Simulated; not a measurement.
# ZnSb2: properties of a relaxed candidate, part 2 of 3

This session takes a relaxed cell of ZnSb2 and sets out to see whether it has a gap, which orbitals make up the states near it and how charge is shared, tighten the relaxation and test it by its phonons.

DFT PBE+D3(BJ), scalar-relativistic, plane waves, PAW.

## (4) Relaxing to 0.001 eV/Å, on the response runs' mesh and smearing

input.yaml

```yaml
crystal:
  lattice:
    - [4.0815479356, 0.0, 0.0]
    - [-2.0407739678, 3.534724199, 0.0]
    - [0.0, 0.0, 4.9839584113]
  atoms:
    - { symbol: Zn, position: [0.0, 0.0, 0.0] }
    - { symbol: Sb, position: [0.3333333333, 0.6666666667, 0.6910517093] }
    - { symbol: Sb, position: [0.6666666667, 0.3333333333, 0.3089482907] }
basis:
  ecutwfc: 420
kpoints:
  mp_grid: { grid: [12, 12, 10] }
hamiltonian:
  xc: pbe
  dispersion: d3bj
scf:
  occupations: { method: fermi_dirac, width: 0.15 }
output:
  forces: true
  stress: true
  eigenvalues: true
relax:
  adjacent_minimum: "off"
  f_tol: 0.001
  max_steps: 60
  cell: { stress_tol: 0.01 }
```

Launch:

```console
dft run input.yaml --threads 1 --pin off --max-ram 2560MiB --backend cpu --events-out ev --progress --plain --runs-dir out
```

Log:

```text
Warning: RAYON_NUM_THREADS=1 ignored (pool sized by the plan → 1); use --threads N
band count auto-derived: 27 (N_el = 42.0; filled up to band 21; 26 by the electrons, moments and atoms)
Engine: dft, x86_64-unknown-linux-gnu
Pseudopotentials: kind: paw
Pseudopotential: Zn, paw, valence charge 12, recommended cutoff 420 eV (normal), Zn.paw
Pseudopotential: Sb, paw, valence charge 15, recommended cutoff 420 eV (normal), Sb.paw
Functional definition: PBE
  parameter kappa = 0.804
  parameter beta = 0.06672455060314922
  exchange = pbe_x(kappa = kappa, mu = beta*pi^2/3)
  correlation = pbe_c(beta = beta)
Crystal: 3 atoms, lattice volume = 71.904 Å³
Basis set: ecut = 420 eV, 1385 PW (Γ), exchange–correlation on 60×60×72 points (8 copies of the dense FFT grid, shifted against one another)
Bands: 27, of which v1, the nominal top of the filled ones, is band 21 counted from 1 (20 counted from 0)
Symmetry: 12 space group operations
Space group: P-3m1 (ITA 164), of the structure as read, at distance tolerance 4.2e-5 Å
k-points: 162 of 1440
Non-local potential: Zn, projectors of the file, l = 0: 2, l = 1: 2, l = 2: 3, l = 3: 1
Non-local potential: Sb, projectors of the file, l = 0: 2, l = 1: 2, l = 2: 2, l = 3: 2
PAW form: soft (Blöchl's): semilocal exchange-correlation on the pseudo side does not see the compensation charge
PAW one-centre angular grid: Zn, 590 points (default); XC on 64 Gauss nodes
PAW one-centre angular grid: Sb, 590 points (default); XC on 64 Gauss nodes
Initial density: superposition of atomic densities (neutral atoms: chi_scale 0, normalization atom), corrected by the library's trained network
Initial wavefunctions: pseudopotential atomic-orbital guess
Functional: x = pbe(κ = 0.804, μ = 0.2195149727645171), c = pbe(β = 0.06672455060314922)
SCF iter   1: F=—  HF=-16289.161166 eV  |F-HF|=—  |Δ(HF+E_count)|=         —  Δρ=1.39e-3  dr2=1.29e-3  ethr=1.77e-3  ⟨swp⟩=7.0  Hψ=21277  notcnv=0
preconditioner: auto → Kerker (q_TF=auto, 2.494 Å⁻¹)  [metal: Δε(μ)=0.020 eV  Ē_g=10.323 eV  σ=0.150 eV  W_gap=0.03  n_scr=20 (ndim 8)  ℏωp=20.5 eV  f_vac=0.000  D(μ)=1.32/eV (n_scr^D=8)]
SCF iter   2: F=—  HF=-16289.160290 eV  |F-HF|=—  |Δ(HF+E_count)|=   8.76e-4  Δρ=8.44e-4  dr2=8.69e-4  ethr=3.07e-6  ⟨swp⟩=2.0  Hψ=9026  notcnv=0
SCF iter   3: F=—  HF=-16289.160253 eV  |F-HF|=—  |Δ(HF+E_count)|=   3.66e-5  Δρ=4.26e-4  dr2=1.88e-4  ethr=2.07e-6  ⟨swp⟩=2.9  Hψ=7818  notcnv=0
SCF iter   4: F=—  HF=-16289.160267 eV  |F-HF|=—  |Δ(HF+E_count)|=   1.38e-5  Δρ=2.05e-4  dr2=1.55e-5  ethr=4.48e-7  ⟨swp⟩=2.0  Hψ=6200  notcnv=0
SCF iter   5: F=—  HF=-16289.160272 eV  |F-HF|=—  |Δ(HF+E_count)|=   5.15e-6  Δρ=1.52e-4  dr2=1.27e-5  ethr=3.68e-8  ⟨swp⟩=2.1  Hψ=7882  notcnv=0
SCF iter   6: F=—  HF=-16289.160266 eV  |F-HF|=—  |Δ(HF+E_count)|=   6.49e-6  Δρ=4.19e-5  dr2=1.60e-6  ethr=3.02e-8  ⟨swp⟩=2.0  Hψ=5324  notcnv=0
SCF iter   7: F=—  HF=-16289.160266 eV  |F-HF|=—  |Δ(HF+E_count)|=   3.34e-8  Δρ=1.13e-5  dr2=1.11e-7  ethr=3.81e-9  ⟨swp⟩=3.0  Hψ=8119  notcnv=0
SCF iter   8: F=-16289.160266 eV  HF=-16289.160266 eV  |F-HF|=2.28e-9  |Δ(HF+E_count)|=   1.39e-8  Δρ=3.17e-6  dr2=8.35e-9  ethr=2.38e-10  ⟨swp⟩=4.6  Hψ=13974  notcnv=0
SCF 1 converged in 8 iterations: F = -16289.160266 eV  dr2 = 8.35e-9
relax step   1: F+E_penalty+E_count = -16289.16026569 eV  Δ(F+E_penalty+E_count) = +0.000e0 eV  max|allowed force component| = 1.946e-2 eV/Å  Δτ_max = 0.0000 Å  P = +0.107 GPa  Ω = 71.904 Å³  (8 SCF iters, dr2 threshold 1.00e-7 eV, accepted)
Crystal: 3 atoms, lattice volume = 72.170 Å³
Initial density: handed on by an earlier stage of this run
Initial wavefunctions: those handed on with the density
iter 1 solved again at ethr=1.23e-7 eV; its pass at ethr=3.10e-3 eV (dr2=5.18e-5 eV) is discarded
SCF iter   1: F=—  HF=-16289.160054 eV  |F-HF|=—  |Δ(HF+E_count)|=         —  Δρ=2.73e-4  dr2=3.93e-5  ethr=1.23e-7  ⟨swp⟩=3.0  Hψ=24446  notcnv=0
preconditioner: auto → Kerker (q_TF=auto, 2.493 Å⁻¹)  [metal: Δε(μ)=0.021 eV  Ē_g=10.300 eV  σ=0.150 eV  W_gap=0.03  n_scr=20 (ndim 8)  ℏωp=20.5 eV  f_vac=0.000  D(μ)=1.33/eV (n_scr^D=8)]
SCF iter   2: F=—  HF=-16289.160061 eV  |F-HF|=—  |Δ(HF+E_count)|=   6.68e-6  Δρ=1.72e-4  dr2=1.71e-5  ethr=9.36e-8  ⟨swp⟩=1.0  Hψ=4374  notcnv=0
SCF iter   3: F=—  HF=-16289.160060 eV  |F-HF|=—  |Δ(HF+E_count)|=   8.67e-7  Δρ=8.30e-5  dr2=3.22e-6  ethr=4.07e-8  ⟨swp⟩=2.0  Hψ=5886  notcnv=0
SCF iter   4: F=—  HF=-16289.160058 eV  |F-HF|=—  |Δ(HF+E_count)|=   1.78e-6  Δρ=2.25e-5  dr2=3.76e-7  ethr=7.68e-9  ⟨swp⟩=2.0  Hψ=5816  notcnv=0
SCF iter   5: F=-16289.160058 eV  HF=-16289.160058 eV  |F-HF|=3.22e-9  |Δ(HF+E_count)|=   1.24e-7  Δρ=4.76e-6  dr2=2.73e-8  ethr=8.56e-11  ⟨swp⟩=3.7  Hψ=17820  notcnv=0
SCF 2 converged in 5 iterations: F = -16289.160058 eV  dr2 = 2.73e-8
relax step   2: F+E_penalty+E_count = -16289.16005808 eV  Δ(F+E_penalty+E_count) = +2.076e-4 eV  max|allowed force component| = 2.693e-2 eV/Å  Δτ_max = 0.0060 Å  P = -0.191 GPa  Ω = 72.170 Å³  energy of the carried Pulay correction = -8.516e-5 eV  (5 SCF iters, dr2 threshold 3.60e-8 eV, rejected (line search))
Crystal: 3 atoms, lattice volume = 71.999 Å³
iter 1 solved again at ethr=4.02e-8 eV; its pass at ethr=3.10e-3 eV (dr2=1.69e-5 eV) is discarded
SCF iter   1: F=—  HF=-16289.160312 eV  |F-HF|=—  |Δ(HF+E_count)|=         —  Δρ=1.54e-4  dr2=1.23e-5  ethr=4.02e-8  ⟨swp⟩=3.0  Hψ=23877  notcnv=0
preconditioner: auto → Kerker (q_TF=auto, 2.494 Å⁻¹)  [metal: Δε(μ)=0.018 eV  Ē_g=10.312 eV  σ=0.150 eV  W_gap=0.03  n_scr=20 (ndim 8)  ℏωp=20.5 eV  f_vac=0.000  D(μ)=1.32/eV (n_scr^D=8)]
SCF iter   2: F=—  HF=-16289.160320 eV  |F-HF|=—  |Δ(HF+E_count)|=   7.92e-6  Δρ=9.80e-5  dr2=5.40e-6  ethr=2.92e-8  ⟨swp⟩=1.0  Hψ=4374  notcnv=0
SCF iter   3: F=—  HF=-16289.160318 eV  |F-HF|=—  |Δ(HF+E_count)|=   1.78e-6  Δρ=3.60e-5  dr2=6.10e-7  ethr=1.29e-8  ⟨swp⟩=2.0  Hψ=5840  notcnv=0
SCF iter   4: F=—  HF=-16289.160317 eV  |F-HF|=—  |Δ(HF+E_count)|=   4.30e-7  Δρ=1.20e-5  dr2=1.08e-7  ethr=1.45e-9  ⟨swp⟩=2.0  Hψ=5842  notcnv=0
SCF iter   5: F=—  HF=-16289.160318 eV  |F-HF|=—  |Δ(HF+E_count)|=   3.26e-8  Δρ=2.60e-6  dr2=8.65e-9  ethr=2.57e-10  ⟨swp⟩=2.2  Hψ=6193  notcnv=0
SCF iter   6: F=—  HF=-16289.160318 eV  |F-HF|=—  |Δ(HF+E_count)|=   3.19e-9  Δρ=1.01e-6  dr2=1.32e-9  ethr=2.06e-11  ⟨swp⟩=2.0  Hψ=6170  notcnv=0
SCF iter   7: F=—  HF=-16289.160318 eV  |F-HF|=—  |Δ(HF+E_count)|=  2.75e-10  Δρ=2.38e-7  dr2=7.06e-11  ethr=3.15e-12  ⟨swp⟩=2.2  Hψ=6210  notcnv=0
SCF iter   8: F=—  HF=-16289.160318 eV  |F-HF|=—  |Δ(HF+E_count)|=  9.09e-12  Δρ=1.28e-7  dr2=1.54e-11  ethr=1.00e-12  ⟨swp⟩=2.0  Hψ=7625  notcnv=0
SCF iter   9: F=—  HF=-16289.160318 eV  |F-HF|=—  |Δ(HF+E_count)|=  7.28e-12  Δρ=3.17e-8  dr2=1.77e-12  ethr=1.00e-12  ⟨swp⟩=1.0  Hψ=4374  notcnv=0
SCF iter  10: F=-16289.160318 eV  HF=-16289.160318 eV  |F-HF|=0.00e0  |Δ(HF+E_count)|=    0.00e0  Δρ=1.97e-8  dr2=3.38e-13  ethr=1.00e-12  ⟨swp⟩=5.0  Hψ=15381  notcnv=0
SCF 3 converged in 10 iterations: F = -16289.160318 eV  dr2 = 3.38e-13
relax step   3: F+E_penalty+E_count = -16289.16031752 eV  Δ(F+E_penalty+E_count) = -5.182e-5 eV  max|allowed force component| = 2.105e-4 eV/Å  Δτ_max = 0.0027 Å  P = -0.004 GPa  Ω = 71.999 Å³  energy of the carried Pulay correction = -3.042e-5 eV  (10 SCF iters, accepted)
Crystal: 3 atoms, lattice volume = 71.995 Å³
iter 1 solved again at ethr=2.49e-10 eV; its pass at ethr=3.10e-3 eV (dr2=1.05e-7 eV) is discarded
SCF iter   1: F=—  HF=-16289.160315 eV  |F-HF|=—  |Δ(HF+E_count)|=         —  Δρ=1.13e-5  dr2=6.01e-8  ethr=2.49e-10  ⟨swp⟩=3.0  Hψ=24110  notcnv=0
SCF iter   2: F=—  HF=-16289.160320 eV  |F-HF|=—  |Δ(HF+E_count)|=   5.27e-6  Δρ=6.58e-6  dr2=2.42e-8  ethr=1.43e-10  ⟨swp⟩=2.0  Hψ=5171  notcnv=0
SCF iter   3: F=—  HF=-16289.160320 eV  |F-HF|=—  |Δ(HF+E_count)|=   7.04e-9  Δρ=4.77e-6  dr2=9.26e-9  ethr=5.76e-11  ⟨swp⟩=2.0  Hψ=5843  notcnv=0
SCF iter   4: F=-16289.160320 eV  HF=-16289.160320 eV  |F-HF|=1.15e-10  |Δ(HF+E_count)|=   4.62e-9  Δρ=7.42e-7  dr2=3.78e-10  ethr=1.11e-12  ⟨swp⟩=4.0  Hψ=17219  notcnv=0
SCF 4 converged in 4 iterations: F = -16289.160320 eV  dr2 = 3.78e-10
relax step   4: F+E_penalty+E_count = -16289.16032007 eV  Δ(F+E_penalty+E_count) = -2.550e-6 eV  max|allowed force component| = 4.080e-5 eV/Å  Δτ_max = 0.0002 Å  P = -0.001 GPa  Ω = 71.995 Å³  energy of the carried Pulay correction = -2.895e-5 eV  (4 SCF iters, dr2 threshold 4.64e-10 eV, accepted)
Initial wavefunctions: pseudopotential atomic-orbital guess (no wavefunctions were taken with the density)
iter 1 solved again at ethr=4.43e-7 eV; its pass at ethr=3.10e-3 eV (dr2=1.86e-4 eV) is discarded
SCF iter   1: F=—  HF=-16289.160313 eV  |F-HF|=—  |Δ(HF+E_count)|=         —  Δρ=6.25e-5  dr2=6.09e-8  ethr=4.43e-7  ⟨swp⟩=2.9  Hψ=31032  notcnv=0
eigensolver tolerance schedule: the retry pair's looser diagonalisation over-reported the residual by 3050.00 of it (diagonalisation noise at 0.77 of the residual, at the tolerance the schedule requests for it); recorded, not acted on — ethr = c·dr2/N_el stays at c = 1.0e-1
SCF iter   2: F=—  HF=-16289.160339 eV  |F-HF|=—  |Δ(HF+E_count)|=   2.60e-5  Δρ=3.18e-5  dr2=1.72e-8  ethr=1.45e-10  ⟨swp⟩=2.9  Hψ=9076  notcnv=0
SCF iter   3: F=—  HF=-16289.160346 eV  |F-HF|=—  |Δ(HF+E_count)|=   7.01e-6  Δρ=3.55e-6  dr2=1.91e-9  ethr=4.09e-11  ⟨swp⟩=2.0  Hψ=5252  notcnv=0
SCF iter   4: F=—  HF=-16289.160346 eV  |F-HF|=—  |Δ(HF+E_count)|=   4.93e-8  Δρ=6.05e-7  dr2=1.18e-10  ethr=4.55e-12  ⟨swp⟩=2.0  Hψ=6063  notcnv=0
SCF iter   5: F=—  HF=-16289.160346 eV  |F-HF|=—  |Δ(HF+E_count)|=   1.11e-9  Δρ=1.18e-7  dr2=1.10e-11  ethr=1.00e-12  ⟨swp⟩=2.0  Hψ=5204  notcnv=0
SCF iter   6: F=—  HF=-16289.160346 eV  |F-HF|=—  |Δ(HF+E_count)|=    0.00e0  Δρ=5.42e-8  dr2=1.71e-12  ethr=1.00e-12  ⟨swp⟩=1.0  Hψ=4374  notcnv=0
SCF iter   7: F=-16289.160346 eV  HF=-16289.160346 eV  |F-HF|=1.82e-12  |Δ(HF+E_count)|=  1.27e-11  Δρ=1.08e-8  dr2=1.05e-13  ethr=1.00e-12  ⟨swp⟩=5.2  Hψ=15487  notcnv=0
SCF 5 converged in 7 iterations: F = -16289.160346 eV  dr2 = 1.05e-13
relax step   5: F+E_penalty+E_count = -16289.16034610 eV  Δ(F+E_penalty+E_count) = -2.603e-5 eV  max|allowed force component| = 3.390e-5 eV/Å  Δτ_max = 0.0000 Å  P = -0.001 GPa  Ω = 71.995 Å³  stress off target by 5.29e-3 GPa  SCF on the basis re-selected at this cell (its energy is not comparable with the rows above)  (7 SCF iters)
basis re-selected at this cell: Δ(F+E_penalty+E_count) = -2.603e-5 eV, ΔP = -0.000 GPa vs the last step (what re-selecting the basis moved, of the pressure what is left beyond the Pulay correction that the steps carried, after the strain that the cell walked since its last selection, with what the two solves' SCF thresholds leave and, on support functions, any second-order correction that the steps lacked; it is no measure of the basis error at this ecutwfc). This SCF's stress stands 5.29e-3 GPa from its target on what of the cell is left free (relax.cell.stress_tol is 1.00e-2 GPa) and its largest allowed force component is 3.39e-5 eV/Å (relax.f_tol is 1.00e-3 eV/Å): within both
SCF converged after 7 iterations
Free energy (F): -16289.160346 eV
Harris-Foulkes:  -16289.160346 eV  (|F-HF|=1.82e-12)
Internal energy: -16289.060430 eV  (E = F + TS)
E sigma→0 (E₀):  -16289.110388 eV
Entropy (-TS):   -0.099916 eV (-33.305 meV/atom)
Fermi energy:    10.666635 eV
--- Per-component energies (eV) ---
  E_band       = -265.318754
  E_kinetic    = 545.881949
  E_local      = -4657.971811  (includes V_loc(G=0)·N_el)
  E_nonlocal   = 1335.694883
  E_hartree    = 2069.125569
  E_xc         = -414.938171
  E_vxc        = -245.599637  (∫ρ·V_xc dr)
  E_paw        = -10976.075489  (= ΣΔE_a)
  E_vpaw       = -1381.574905  (= ΣTr[D̂ρ^β])
  E_aug_tail   = -0.000368  (compensation charges beyond the density's cutoff)
  E_ewald      = -4189.373711
  E_disp       = -1.403281  (pairwise vdW)
  E_smearing   = -0.099916  (= −TS)
  E_closure    = 0.000000  (closes the sum)
  Σ components = -16289.160346   (vs F -16289.160346, Δ=0.00e0)
--- Forces (eV/Å), atoms counted from 1 ---
  atom   1  Zn     0.00000000     0.00000000     0.00000000
  atom   2  Sb     0.00000000    -0.00000000    -0.00003390
  atom   3  Sb    -0.00000000     0.00000000     0.00003390
  max |Σ_I F_I| component: 4.63e-18 eV/Å
--- Stress (GPa, compression-positive) ---
        0.001283      -0.000000       0.000000
       -0.000000       0.001283       0.000000
        0.000000       0.000000      -0.005285
  P = ⅓ Tr σ = -0.0009 GPa (-0.009 kbar)
--- Band table (eV; the first three rows and the last of 162) ---
  k-point 0: bands = ["-18.4322", "-18.4322", "-18.3863", "-18.3628", "-18.3628", "-18.3243", "-18.3124", "-18.3124", "-18.2781", "-18.2781", "-1.6385", "3.2625", "3.2625", "3.2782", "3.3654", "3.4192", "3.4192", "5.8106", "10.3312", "10.3312", "11.6249", "11.6249", "12.7206", "14.0480", "16.0714", "17.0366", "17.0366"]
  k-point 1: bands = ["-18.4322", "-18.4322", "-18.3863", "-18.3634", "-18.3634", "-18.3242", "-18.3119", "-18.3119", "-18.2781", "-18.2781", "-1.5857", "2.8851", "3.2634", "3.2634", "3.4044", "3.4189", "3.4189", "6.2446", "10.3363", "10.3363", "11.6786", "11.6786", "12.7116", "14.0365", "15.9444", "16.7133", "16.7133"]
  k-point 2: bands = ["-18.4319", "-18.4319", "-18.3863", "-18.3649", "-18.3649", "-18.3239", "-18.3107", "-18.3107", "-18.2782", "-18.2782", "-1.4306", "2.1771", "3.2657", "3.2657", "3.4138", "3.4181", "3.4181", "7.1787", "10.3513", "10.3513", "11.8292", "11.8292", "12.5969", "14.0333", "15.7501", "16.0693", "16.0693"]
  k-point 161: bands = ["-18.4254", "-18.3684", "-18.3684", "-18.3507", "-18.3507", "-18.3497", "-18.3222", "-18.3222", "-18.3193", "-18.2872", "1.4345", "1.4345", "3.3648", "3.3648", "3.4466", "3.6825", "3.6825", "6.0704", "6.2194", "6.2194", "6.4694", "14.5911", "14.5911", "16.9640", "17.1249", "17.7242", "17.7242"]
--- Relaxed structure (4 steps of the walk, 3 accepted, 1 SCFs on fresh bases) ---
  F+E_penalty+E_count = -16289.16034610 eV   max|allowed force component| = 3.390e-5 eV/Å   (the final SCF, on the basis selected at the relaxed cell)
  cell:  # Å, volume = 71.9946 Å³
    - [4.084159033499917, 1.1342227552376458e-33, 1.8585585481592986e-19]
    - [-2.0420795167499586, 3.5369854761066275, -9.292792740796538e-20]
    - [2.2694768394584347e-19, -9.618013275918434e-35, 4.983836256822865]
  atoms:
    - { symbol: Zn, position: [1.8184097477651797e-35, -6.148594124553859e-36, -2.0126341953965924e-36] }
    - { symbol: Sb, position: [0.3333333333333333, 0.6666666666666666, 0.691618107793231] }
    - { symbol: Sb, position: [0.6666666666666666, 0.3333333333333333, 0.30838189220676904] }
```

Wall time 2.6 min (1 thread of Intel Xeon at 2.50GHz (Skylake/Cascade Lake), shared host); peak memory 0.57 GiB.

Relaxation path:

| step | energy from step 1 (eV/cell) | largest force component (eV/Å) | pressure (GPa) | volume (Å³) |
| --- | --- | --- | --- | --- |
| 1 | 0.0000 | 0.0195 | 0.11 | 71.90 |
| 2 | 0.0002 | 0.0269 | -0.19 | 72.17 |
| 3 | -0.0001 | 0.0002 | 0.00 | 72.00 |
| 4 | -0.0001 | 0.0000 | 0.00 | 71.99 |
| 5 | -0.0001 | 0.0000 | 0.00 | 71.99 |

Step 1 is the start. Step 5 repeats the geometry before it on a plane-wave basis chosen anew for that cell, so its energy need not be comparable with the rows above. Step 2 was tried and not accepted.

|  | before | after | change |
| --- | --- | --- | --- |
| a (Å) | 4.082 | 4.084 | +0.1 % |
| b (Å) | 4.082 | 4.084 | +0.1 % |
| c (Å) | 4.984 | 4.984 | 0.0 % |
| volume (Å³/atom) | 23.97 | 24.00 | +0.1 % |
| shortest distance (Å) | 2.815 | 2.815 | 0.0 % |
| space group (0.01 Å) | P-3m1 | P-3m1 | same |

The run keeps the 12 symmetry operations of the start, so it could not have lowered the symmetry.

## (5) Changing settings: xc pbesol, n_extra_bands 16, ecutwfc left out

input.yaml

```yaml
crystal:
  lattice:
    - [4.0841590335, 0.0, 0.0]
    - [-2.0420795167, 3.5369854761, 0.0]
    - [0.0, 0.0, 4.9838362568]
  atoms:
    - { symbol: Zn, position: [0.0, 0.0, 0.0] }
    - { symbol: Sb, position: [0.3333333333, 0.6666666667, 0.6916181078] }
    - { symbol: Sb, position: [0.6666666667, 0.3333333333, 0.3083818922] }
kpoints:
  mp_grid: { grid: [12, 12, 10] }
hamiltonian:
  xc: pbesol
  dispersion: d3bj
scf:
  occupations: { method: fermi_dirac, width: 0.15 }
  n_extra_bands: 16
output:
  forces: true
  eigenvalues: true
  stress: true
```

Launch:

```console
dft run input.yaml --threads 1 --pin off --max-ram 2560MiB --backend cpu --events-out ev --progress --plain --runs-dir out
```

Log (excerpt; [...] marks lines left out):

```text
Warning: RAYON_NUM_THREADS=1 ignored (pool sized by the plan → 1); use --threads N
scf.n_extra_bands = 16 over 21 filled bands (N_el = 42.0): the run solves 37 bands
[...]
[... 3 set-up lines as earlier in the session ...]
Functional definition: PBEsol
[...]
Crystal: 3 atoms, lattice volume = 71.995 Å³
[...]
Fermi energy:    10.497811 eV
[...]
--- Forces (eV/Å), atoms counted from 1 ---
  atom   1  Zn     0.00000000     0.00000000     0.00000000
  atom   2  Sb     0.00000000     0.00000000     0.03409603
  atom   3  Sb     0.00000000    -0.00000000    -0.03409603
[...]
--- Stress (GPa, compression-positive) ---
       -3.201329       0.000000      -0.000000
        0.000000      -3.201329      -0.000000
       -0.000000      -0.000000      -3.171583
  P = ⅓ Tr σ = -3.1914 GPa (-31.914 kbar)
--- Band table (eV; the first three rows and the last of 162) ---
[...]
```

It took 37 s on 1 thread of Intel Xeon at 2.50GHz (Skylake/Cascade Lake), shared host; peak memory 0.6 GiB.

| run | ending | energy change | pressure (GPa) | gap (eV) | force (eV/Å) | cycles | time |
| --- | --- | --- | --- | --- | --- | --- | --- |
| step 4 | converged | - | 0.0 | 0.00 | 0.00 | 34 | 2.6 min |
| variant | converged | not comparable | -3.2 | 0.00 | 0.03 | 7 | 37 s |

Total energies don't compare across a change of functional; the pressure goes from 0.0 to -3.2 GPa and the largest force goes from 0.00 to 0.03 eV/Å. At this fixed cell a lower pressure means that this functional prefers a smaller volume than the reference.

[end of part 2 of 3]
